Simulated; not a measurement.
**Si, Si65 defect cell: relaxing cell and atoms, single point and relaxing the atoms**

Aim: for Si, Si65 defect cell, 5 runs in a chain (relaxing cell and atoms, single point and relaxing the atoms).

Program: an electronic-structure code. Level of theory: DFT PBE, scalar-relativistic, plane waves, PAW. These are calculated values, not measurements.

## 1. The system as given

The structure is cubic, space group Fd-3m (No. 227). The conventional cell has a = 5.430 Å, b = 5.430 Å, c = 5.430 Å, α = 90.00°, β = 90.00°, γ = 90.00°. Si (site symmetry -43m) is surrounded by 4 Si at 2.35 Å.

As a file:

```xyz
2
Lattice="0.0000 2.7150 2.7150 2.7150 0.0000 2.7150 2.7150 2.7150 0.0000" Properties=species:S:1:pos:R:3 pbc="T T T"
Si    0.0000    0.0000    0.0000
Si    1.3575    1.3575    1.3575
```

## 2. Relaxing cell and atoms: Si, no spin

input.yaml reads:

```yaml
crystal:
  lattice:
    - [0.0, 2.715, 2.715]
    - [2.715, 0.0, 2.715]
    - [2.715, 2.715, 0.0]
  atoms:
    - { symbol: Si, position: [0.0, 0.0, 0.0] }
    - { symbol: Si, position: [0.25, 0.25, 0.25] }
scf:
  occupations: { method: gaussian, width: 0.01 }
output:
  forces: true
  stress: true
  eigenvalues: true
  write_density: true
  write_potential: true
  elf: true
  volumetric_format: npy
hamiltonian:
  xc: pbe
kpoints:
  mp_grid: { grid: [10, 10, 10] }
relax:
  f_tol: 0.005
  cell: { stress_tol: 0.02 }
```

Launch:

```sh
> dft run input.yaml --threads 4 --pin off --max-ram 14336MiB --backend cpu --events-out ev --progress --plain --runs-dir out
```

What it wrote:

```text
Warning: RAYON_NUM_THREADS=4 ignored (pool sized by the plan → 4); use --threads N
Engine: dft, x86_64-unknown-linux-gnu
Pseudopotentials: kind: paw
Pseudopotential: Si, paw, valence charge 4, recommended cutoff 420 eV (normal), Si.paw
Functional definition: PBE
  parameter kappa = 0.804
  parameter beta = 0.06672455060314922
  exchange = pbe_x(kappa = kappa, mu = beta*pi^2/3)
  correlation = pbe_c(beta = beta)
Crystal: 2 atoms, lattice volume = 40.026 Å³
Basis set: ecut = 420 eV, 749 PW (Γ), exchange–correlation on 54×54×54 points (8 copies of the dense FFT grid, shifted against one another)
Bands: 8, of which v1, the nominal top of the filled ones, is band 4 counted from 1 (3 counted from 0)
Symmetry: 48 space group operations
Space group: Fd-3m (ITA 227), of the structure as read, at distance tolerance 3.4e-5 Å
k-points: 47 of 1000
Non-local potential: Si, projectors of the file, l = 0: 2, l = 1: 2, l = 2: 2
PAW form: soft (Blöchl's): semilocal exchange-correlation on the pseudo side does not see the compensation charge
PAW one-centre angular grid: Si, 110 points (default); XC on 64 Gauss nodes
Initial density: superposition of atomic densities (neutral atoms: chi_scale 0, normalization atom), corrected by the library's trained network
Initial wavefunctions: pseudopotential atomic-orbital guess
Functional: x = pbe(κ = 0.804, μ = 0.2195149727645171), c = pbe(β = 0.06672455060314922)
SCF iter   1: F=—  HF=-1271.613548 eV  |F-HF|=—  |Δ(HF+E_count)|=         —  Δρ=1.15e-3  dr2=2.87e-4  ethr=1.77e-3  ⟨swp⟩=6.3  Hψ=3407  notcnv=0
preconditioner: auto → none  [insulator: Δε(μ)=0.579 eV  Ē_g=9.480 eV  σ=0.010 eV  W_gap=1.00  n_scr=8 (ndim 8)  ℏωp=16.6 eV  f_vac=0.000  D(μ)=0.00/eV (n_scr^D=0)  ε∞_Penn≈4.1]
SCF iter   2: F=—  HF=-1271.613925 eV  |F-HF|=—  |Δ(HF+E_count)|=   3.77e-4  Δρ=4.80e-4  dr2=4.70e-5  ethr=3.59e-6  ⟨swp⟩=2.3  Hψ=1104  notcnv=0
SCF iter   3: F=—  HF=-1271.613973 eV  |F-HF|=—  |Δ(HF+E_count)|=   4.79e-5  Δρ=9.39e-5  dr2=2.24e-6  ethr=5.87e-7  ⟨swp⟩=2.2  Hψ=570  notcnv=0
SCF iter   4: F=—  HF=-1271.613974 eV  |F-HF|=—  |Δ(HF+E_count)|=   1.30e-6  Δρ=2.17e-5  dr2=1.42e-7  ethr=2.80e-8  ⟨swp⟩=2.0  Hψ=564  notcnv=0
iter 5 did not close the SCF: its close was put off for the readings that it lacked (scf_convergence_deferred on its scf_iter line)
SCF iter   5: F=-1271.613974 eV  HF=-1271.613974 eV  |F-HF|=7.81e-10  |Δ(HF+E_count)|=   2.84e-8  Δρ=2.59e-6  dr2=1.25e-9  ethr=1.78e-9  ⟨swp⟩=2.0  Hψ=564  notcnv=0
SCF iter   6: F=-1271.613974 eV  HF=-1271.613974 eV  |F-HF|=5.91e-12  |Δ(HF+E_count)|=  9.08e-10  Δρ=3.55e-7  dr2=3.21e-11  ethr=1.56e-11  ⟨swp⟩=4.2  Hψ=1719  notcnv=0
SCF 1 converged in 6 iterations: F = -1271.613974 eV  dr2 = 3.21e-11
relax step   1: F+E_penalty+E_count = -1271.61397408 eV  Δ(F+E_penalty+E_count) = +0.000e0 eV  max|allowed force component| = 9.252e-18 eV/Å  Δτ_max = 0.0000 Å  P = +2.062 GPa  Ω = 40.026 Å³  (6 SCF iters, dr2 threshold 1.00e-7 eV, accepted)
Crystal: 2 atoms, lattice volume = 40.695 Å³
Basis set: ecut = 420 eV, 821 PW (Γ), exchange–correlation on 54×54×54 points (8 copies of the dense FFT grid, shifted against one another)
Initial density: handed on by an earlier stage of this run
Initial wavefunctions: those handed on with the density
iter 1 solved again at ethr=6.30e-6 eV; its pass at ethr=3.10e-3 eV (dr2=5.04e-4 eV) is discarded
SCF iter   1: F=—  HF=-1271.619317 eV  |F-HF|=—  |Δ(HF+E_count)|=         —  Δρ=9.50e-4  dr2=5.18e-4  ethr=6.30e-6  ⟨swp⟩=2.8  Hψ=3529  notcnv=0
preconditioner: auto → none  [insulator: Δε(μ)=0.600 eV  Ē_g=9.397 eV  σ=0.010 eV  W_gap=1.00  n_scr=8 (ndim 8)  ℏωp=16.5 eV  f_vac=0.000  D(μ)=0.00/eV (n_scr^D=0)  ε∞_Penn≈4.1]
SCF iter   2: F=—  HF=-1271.619183 eV  |F-HF|=—  |Δ(HF+E_count)|=   1.34e-4  Δρ=3.80e-4  dr2=7.37e-5  ethr=6.30e-6  ⟨swp⟩=1.2  Hψ=406  notcnv=0
SCF iter   3: F=—  HF=-1271.619173 eV  |F-HF|=—  |Δ(HF+E_count)|=   9.61e-6  Δρ=4.23e-5  dr2=5.26e-7  ethr=9.21e-7  ⟨swp⟩=2.1  Hψ=564  notcnv=0
SCF iter   4: F=-1271.619174 eV  HF=-1271.619174 eV  |F-HF|=1.20e-8  |Δ(HF+E_count)|=   5.38e-7  Δρ=3.92e-6  dr2=5.69e-9  ethr=2.50e-9  ⟨swp⟩=9.2  Hψ=2764  notcnv=0
SCF 2 converged in 4 iterations: F = -1271.619174 eV  dr2 = 5.69e-9
relax step   2: F+E_penalty+E_count = -1271.61917396 eV  Δ(F+E_penalty+E_count) = -5.200e-3 eV  max|allowed force component| = 6.592e-17 eV/Å  Δτ_max = 0.0000 Å  P = +0.494 GPa  Ω = 40.695 Å³  energy of the carried Pulay correction = -9.502e-5 eV  (4 SCF iters, dr2 threshold 2.00e-7 eV, accepted)
Crystal: 2 atoms, lattice volume = 40.911 Å³
iter 1 solved again at ethr=6.33e-7 eV; its pass at ethr=3.10e-3 eV (dr2=5.06e-5 eV) is discarded
SCF iter   1: F=—  HF=-1271.619497 eV  |F-HF|=—  |Δ(HF+E_count)|=         —  Δρ=3.01e-4  dr2=5.24e-5  ethr=6.33e-7  ⟨swp⟩=2.6  Hψ=3488  notcnv=0
preconditioner: auto → none  [insulator: Δε(μ)=0.614 eV  Ē_g=9.374 eV  σ=0.010 eV  W_gap=1.00  n_scr=8 (ndim 8)  ℏωp=16.4 eV  f_vac=0.000  D(μ)=0.00/eV (n_scr^D=0)  ε∞_Penn≈4.1]
SCF iter   2: F=—  HF=-1271.619488 eV  |F-HF|=—  |Δ(HF+E_count)|=   9.10e-6  Δρ=1.20e-4  dr2=7.44e-6  ethr=6.33e-7  ⟨swp⟩=1.4  Hψ=422  notcnv=0
SCF iter   3: F=-1271.619487 eV  HF=-1271.619487 eV  |F-HF|=5.09e-8  |Δ(HF+E_count)|=   1.16e-6  Δρ=1.36e-5  dr2=5.57e-8  ethr=2.50e-9  ⟨swp⟩=6.6  Hψ=2200  notcnv=0
SCF 3 converged in 3 iterations: F = -1271.619487 eV  dr2 = 5.57e-8
relax step   3: F+E_penalty+E_count = -1271.61948678 eV  Δ(F+E_penalty+E_count) = -3.128e-4 eV  max|allowed force component| = 1.156e-16 eV/Å  Δτ_max = 0.0000 Å  P = +0.017 GPa  Ω = 40.911 Å³  energy of the carried Pulay correction = -1.253e-4 eV  (3 SCF iters, dr2 threshold 2.00e-7 eV, accepted)
Initial wavefunctions: pseudopotential atomic-orbital guess (no wavefunctions were taken with the density)
iter 1 solved again at ethr=9.05e-8 eV; its pass at ethr=3.10e-3 eV (dr2=7.24e-6 eV) is discarded
SCF iter   1: F=—  HF=-1271.619619 eV  |F-HF|=—  |Δ(HF+E_count)|=         —  Δρ=1.95e-5  dr2=6.38e-8  ethr=9.05e-8  ⟨swp⟩=3.0  Hψ=4645  notcnv=0
preconditioner: auto → none  [insulator: Δε(μ)=0.616 eV  Ē_g=9.375 eV  σ=0.010 eV  W_gap=1.00  n_scr=8 (ndim 8)  ℏωp=16.4 eV  f_vac=0.000  D(μ)=0.00/eV (n_scr^D=0)  ε∞_Penn≈4.1]
SCF iter   2: F=—  HF=-1271.619622 eV  |F-HF|=—  |Δ(HF+E_count)|=   3.46e-6  Δρ=1.01e-5  dr2=1.77e-8  ethr=7.98e-10  ⟨swp⟩=2.5  Hψ=571  notcnv=0
SCF iter   3: F=—  HF=-1271.619622 eV  |F-HF|=—  |Δ(HF+E_count)|=   7.26e-8  Δρ=4.31e-7  dr2=9.54e-11  ethr=2.21e-10  ⟨swp⟩=2.1  Hψ=559  notcnv=0
SCF iter   4: F=-1271.619622 eV  HF=-1271.619622 eV  |F-HF|=3.64e-12  |Δ(HF+E_count)|=  8.50e-11  Δρ=8.77e-8  dr2=1.52e-12  ethr=1.00e-12  ⟨swp⟩=4.0  Hψ=1645  notcnv=0
SCF 4 converged in 4 iterations: F = -1271.619622 eV  dr2 = 1.52e-12
relax step   4: F+E_penalty+E_count = -1271.61962250 eV  Δ(F+E_penalty+E_count) = -1.357e-4 eV  max|allowed force component| = 1.076e-16 eV/Å  Δτ_max = 0.0000 Å  P = +0.023 GPa  Ω = 40.911 Å³  stress off target by 2.35e-2 GPa  SCF on the basis re-selected at this cell (its energy is not comparable with the rows above)  (4 SCF iters)
basis re-selected at this cell: Δ(F+E_penalty+E_count) = -1.357e-4 eV, ΔP = +0.006 GPa vs the last step (what re-selecting the basis moved, of the pressure what is left beyond the Pulay correction that the steps carried, after the strain that the cell walked since its last selection, with what the two solves' SCF thresholds leave and, on support functions, any second-order correction that the steps lacked; it is no measure of the basis error at this ecutwfc). This SCF's stress stands 2.35e-2 GPa from its target on what of the cell is left free (relax.cell.stress_tol is 2.00e-2 GPa) and its largest allowed force component is 1.08e-16 eV/Å (relax.f_tol is 5.00e-3 eV/Å): not within both, so this SCF does not close the relaxation
Crystal: 2 atoms, lattice volume = 40.922 Å³
iter 1 solved again at ethr=1.56e-9 eV; its pass at ethr=3.10e-3 eV (dr2=1.25e-7 eV) is discarded
SCF iter   1: F=—  HF=-1271.619618 eV  |F-HF|=—  |Δ(HF+E_count)|=         —  Δρ=1.51e-5  dr2=1.30e-7  ethr=1.56e-9  ⟨swp⟩=2.2  Hψ=3434  notcnv=0
preconditioner: auto → none  [insulator: Δε(μ)=0.617 eV  Ē_g=9.374 eV  σ=0.010 eV  W_gap=1.00  n_scr=8 (ndim 8)  ℏωp=16.4 eV  f_vac=0.000  D(μ)=0.00/eV (n_scr^D=0)  ε∞_Penn≈4.1]
SCF iter   2: F=—  HF=-1271.619622 eV  |F-HF|=—  |Δ(HF+E_count)|=   4.10e-6  Δρ=5.64e-6  dr2=1.65e-8  ethr=1.56e-9  ⟨swp⟩=2.0  Hψ=550  notcnv=0
SCF iter   3: F=-1271.619622 eV  HF=-1271.619622 eV  |F-HF|=1.29e-10  |Δ(HF+E_count)|=   2.67e-9  Δρ=7.46e-7  dr2=1.85e-10  ethr=1.72e-11  ⟨swp⟩=5.0  Hψ=1827  notcnv=0
SCF 5 converged in 3 iterations: F = -1271.619622 eV  dr2 = 1.85e-10
relax step   5: F+E_penalty+E_count = -1271.61962183 eV  Δ(F+E_penalty+E_count) = +6.661e-7 eV  max|allowed force component| = 6.939e-17 eV/Å  Δτ_max = 0.0000 Å  P = +0.000 GPa  Ω = 40.922 Å³  energy of the carried Pulay correction = -1.456e-6 eV  (3 SCF iters, dr2 threshold 1.38e-9 eV, accepted)
iter 1 solved again at ethr=9.00e-8 eV; its pass at ethr=3.10e-3 eV (dr2=7.20e-6 eV) is discarded
SCF iter   1: F=—  HF=-1271.619621 eV  |F-HF|=—  |Δ(HF+E_count)|=         —  Δρ=1.22e-6  dr2=3.95e-10  ethr=9.00e-8  ⟨swp⟩=3.0  Hψ=4649  notcnv=0
eigensolver tolerance schedule: the retry pair's looser diagonalisation over-reported the residual by 18223.80 of it (diagonalisation noise at 1.12 of the residual, at the tolerance the schedule requests for it); recorded, not acted on — ethr = c·dr2/N_el stays at c = 1.0e-1
SCF iter   2: F=—  HF=-1271.619625 eV  |F-HF|=—  |Δ(HF+E_count)|=   3.71e-6  Δρ=5.77e-7  dr2=6.78e-11  ethr=4.94e-12  ⟨swp⟩=3.4  Hψ=738  notcnv=0
SCF iter   3: F=—  HF=-1271.619625 eV  |F-HF|=—  |Δ(HF+E_count)|=  7.30e-11  Δρ=2.82e-7  dr2=1.58e-11  ethr=1.00e-12  ⟨swp⟩=1.9  Hψ=487  notcnv=0
SCF iter   4: F=-1271.619625 eV  HF=-1271.619625 eV  |F-HF|=1.82e-12  |Δ(HF+E_count)|=  3.23e-11  Δρ=2.50e-8  dr2=2.45e-13  ethr=1.00e-12  ⟨swp⟩=4.0  Hψ=1543  notcnv=0
SCF 6 converged in 4 iterations: F = -1271.619625 eV  dr2 = 2.45e-13
relax step   6: F+E_penalty+E_count = -1271.61962519 eV  Δ(F+E_penalty+E_count) = -3.357e-6 eV  max|allowed force component| = 6.592e-17 eV/Å  Δτ_max = 0.0000 Å  P = +0.000 GPa  Ω = 40.922 Å³  stress off target by 3.24e-4 GPa  SCF on the basis re-selected at this cell (its energy is not comparable with the rows above)  (4 SCF iters)
basis re-selected at this cell: Δ(F+E_penalty+E_count) = -3.357e-6 eV, ΔP = +0.000 GPa vs the last step (what re-selecting the basis moved, of the pressure what is left beyond the Pulay correction that the steps carried, after the strain that the cell walked since its last selection, with what the two solves' SCF thresholds leave and, on support functions, any second-order correction that the steps lacked; it is no measure of the basis error at this ecutwfc). This SCF's stress stands 3.24e-4 GPa from its target on what of the cell is left free (relax.cell.stress_tol is 2.00e-2 GPa) and its largest allowed force component is 6.59e-17 eV/Å (relax.f_tol is 5.00e-3 eV/Å): within both
SCF converged after 4 iterations
Free energy (F): -1271.619625 eV
Harris-Foulkes:  -1271.619625 eV  (|F-HF|=1.82e-12)
Internal energy: -1271.619625 eV  (E = F + TS)
E sigma→0 (E₀):  -1271.619625 eV
Fermi energy:    6.311444 eV
--- Per-component energies (eV) ---
  E_band       = 8.014911
  E_kinetic    = 80.137634
  E_local      = -56.152117  (includes V_loc(G=0)·N_el)
  E_nonlocal   = 51.748419
  E_hartree    = 15.178045
  E_xc         = -110.121222
  E_vxc        = -93.152036  (∫ρ·V_xc dr)
  E_paw        = -1025.529503  (= ΣΔE_a)
  E_vpaw       = -4.923095  (= ΣTr[D̂ρ^β])
  E_aug_tail   = 0.000013  (compensation charges beyond the density's cutoff)
  E_ewald      = -226.880895
  E_smearing   = -0.000000  (= −TS)
  E_closure    = 0.000000  (closes the sum)
  Σ components = -1271.619625   (vs F -1271.619625, Δ=0.00e0)
--- Forces (eV/Å), atoms counted from 1 ---
  atom   1  Si    -0.00000000    -0.00000000    -0.00000000
  atom   2  Si     0.00000000     0.00000000     0.00000000
  max |Σ_I F_I| component: 4.63e-17 eV/Å
--- Stress (GPa, compression-positive) ---
        0.000324       0.000000       0.000000
        0.000000       0.000324      -0.000000
       -0.000000      -0.000000       0.000324
  P = ⅓ Tr σ = 0.0003 GPa (0.003 kbar)
--- Band table (eV; the first three rows and the last of 47) ---
  k-point 0: bands = ["-5.8100", "6.0031", "6.0031", "6.0031", "8.5549", "8.5549", "8.5549", "9.1187"]
  k-point 1: bands = ["-5.6815", "4.8595", "5.8091", "5.8091", "8.5184", "8.8407", "8.8407", "10.0931"]
  k-point 2: bands = ["-5.3023", "3.0197", "5.4350", "5.4350", "8.1476", "9.3426", "9.3426", "11.8687"]
  k-point 46: bands = ["-1.6061", "-1.6061", "2.3184", "2.3184", "9.4262", "9.4262", "11.8581", "11.8581"]
--- Relaxed structure (4 steps of the walk, 4 accepted, 2 SCFs on fresh bases) ---
  F+E_penalty+E_count = -1271.61962519 eV   max|allowed force component| = 6.592e-17 eV/Å   (the final SCF, on the basis selected at the relaxed cell)
  cell:  # Å, volume = 40.9217 Å³
    - [3.996682438302478e-34, 2.735108468185548, 2.735108468185548]
    - [2.735108468185548, 5.732293537007539e-34, 2.735108468185548]
    - [2.735108468185548, 2.735108468185548, 8.45513296708612e-34]
  atoms:
    - { symbol: Si, position: [4.5074327274256197e-35, -1.551739135671115e-35, 1.551739135671115e-35] }
    - { symbol: Si, position: [0.24999999999999997, 0.24999999999999997, 0.24999999999999997] }
```

Run time: 1.2 s. Hardware: 4 threads of AMD EPYC 9R45 (Zen 5), shared host; peak memory 0.35 GiB.

Step by step:

| step | E - E(step 1) (eV/cell) | largest force component (eV/Å) | pressure (GPa) | volume (Å³) |
| --- | --- | --- | --- | --- |
| 1 | 0.0000 | 0.0000 | 2.06 | 40.03 |
| 2 | -0.0052 | 0.0000 | 0.49 | 40.70 |
| 3 | -0.0055 | 0.0000 | 0.02 | 40.91 |
| 4 | -0.0056 | 0.0000 | 0.02 | 40.91 |
| 5 | -0.0056 | 0.0000 | 0.00 | 40.92 |
| 6 | -0.0057 | 0.0000 | 0.00 | 40.92 |

Step 1 is the start. Steps 4, 6 each repeat the geometry before them on a plane-wave basis chosen anew, so the energy can jump there without any move.

Lengths and angles in the start's conventional setting:

|  | before | after | change |
| --- | --- | --- | --- |
| a (Å) | 5.430 | 5.470 | +0.7 % |
| b (Å) | 5.430 | 5.470 | +0.7 % |
| c (Å) | 5.430 | 5.470 | +0.7 % |
| volume (Å³/atom) | 20.01 | 20.46 | +2.2 % |
| shortest distance (Å) | 2.351 | 2.369 | +0.7 % |
| space group (0.01 Å) | Fd-3m | Fd-3m | same |

The run keeps the 48 symmetry operations of the start, so it could not have lowered the symmetry.

Axes a, b and c in the maps are those of this run's conventional cell (a, b, c = 5.470, 5.470, 5.470 Å).

Density in a lattice plane of the grid's cell (edges 5.47 and 5.47 Å, at 0.000 of the third edge), which holds Si.

Values in e/Å³, 12 rows by 12 columns:
```
0.24 0.36 0.33 0.16 0.07 0.04 0.03 0.04 0.07 0.16 0.33 0.36
0.34 0.33 0.26 0.16 0.10 0.07 0.06 0.07 0.10 0.16 0.26 0.33
0.16 0.16 0.16 0.16 0.16 0.16 0.16 0.16 0.16 0.16 0.16 0.16
0.06 0.07 0.10 0.16 0.26 0.33 0.34 0.33 0.26 0.16 0.10 0.07
0.03 0.04 0.07 0.16 0.33 0.36 0.24 0.36 0.33 0.16 0.07 0.04
0.02 0.03 0.06 0.16 0.34 0.24 0.05 0.24 0.34 0.16 0.06 0.03
0.03 0.04 0.07 0.16 0.33 0.36 0.24 0.36 0.33 0.16 0.07 0.04
0.06 0.07 0.10 0.16 0.26 0.33 0.34 0.33 0.26 0.16 0.10 0.07
0.16 0.16 0.16 0.16 0.16 0.16 0.16 0.16 0.16 0.16 0.16 0.16
0.34 0.33 0.26 0.16 0.10 0.07 0.06 0.07 0.10 0.16 0.26 0.33
0.24 0.36 0.33 0.16 0.07 0.04 0.03 0.04 0.07 0.16 0.33 0.36
0.05 0.24 0.34 0.16 0.06 0.03 0.02 0.03 0.06 0.16 0.34 0.24
```
Columns run along the first of these edges and rows up along the second, over one cell in 12 and 12 even steps from the bottom left corner. Atoms in the plane (fractional): Si at (0.00, 0.00), Si at (0.50, 0.50).

ELF in the same plane.

Ten even steps from ' ' (0.01) to '@' (0.79):
```
----++##%%%%**--..              ..--**%%%%##++--
==++##@@@@%%**==::..          ..::==**%%@@@@##++
##%%@@@@@@%%**==--::..........::--==**%%@@@@@@%%
##%%%%@@%%##**++====----------====++**##%%@@%%%%
++**********++**********++**********++**********
------====++**##%%@@%%%%##%%%%@@%%##**++====----
......::--==**%%@@@@@@%%##%%@@@@@@%%**==--::....
      ..::==**%%@@@@##++==++##@@@@%%**==::..    
        ..--**%%%%##++------++##%%%%**--..      
        ..--++##%%**--==**==--**%%##++--..      
        ..--**%%%%##++------++##%%%%**--..      
      ..::==**%%@@@@##++==++##@@@@%%**==::..    
......::--==**%%@@@@@@%%##%%@@@@@@%%**==--::....
------====++**##%%@@%%%%##%%%%@@%%##**++====----
++**********++**********++**********++**********
##%%%%@@%%##**++====----------====++**##%%@@%%%%
##%%@@@@@@%%**==--::..........::--==**%%@@@@@@%%
==++##@@@@%%**==::..          ..::==**%%@@@@##++
----++##%%%%**--..              ..--**%%%%##++--
**==--**%%##++--..              ..--++##%%**--==
```
Columns run along the first of these edges and rows up along the second, over one cell in 24 and 20 even steps from the bottom left corner. Atoms in the plane (fractional): Si at (0.00, 0.00), Si at (0.50, 0.50).

Both are smooth fields of the valence electrons: close to the nuclei they are not physical.

The highest ELF values outside the cores: 0.95 on the Si–Si line, 1.0 Å from Si.

[end of part 1 of 2]
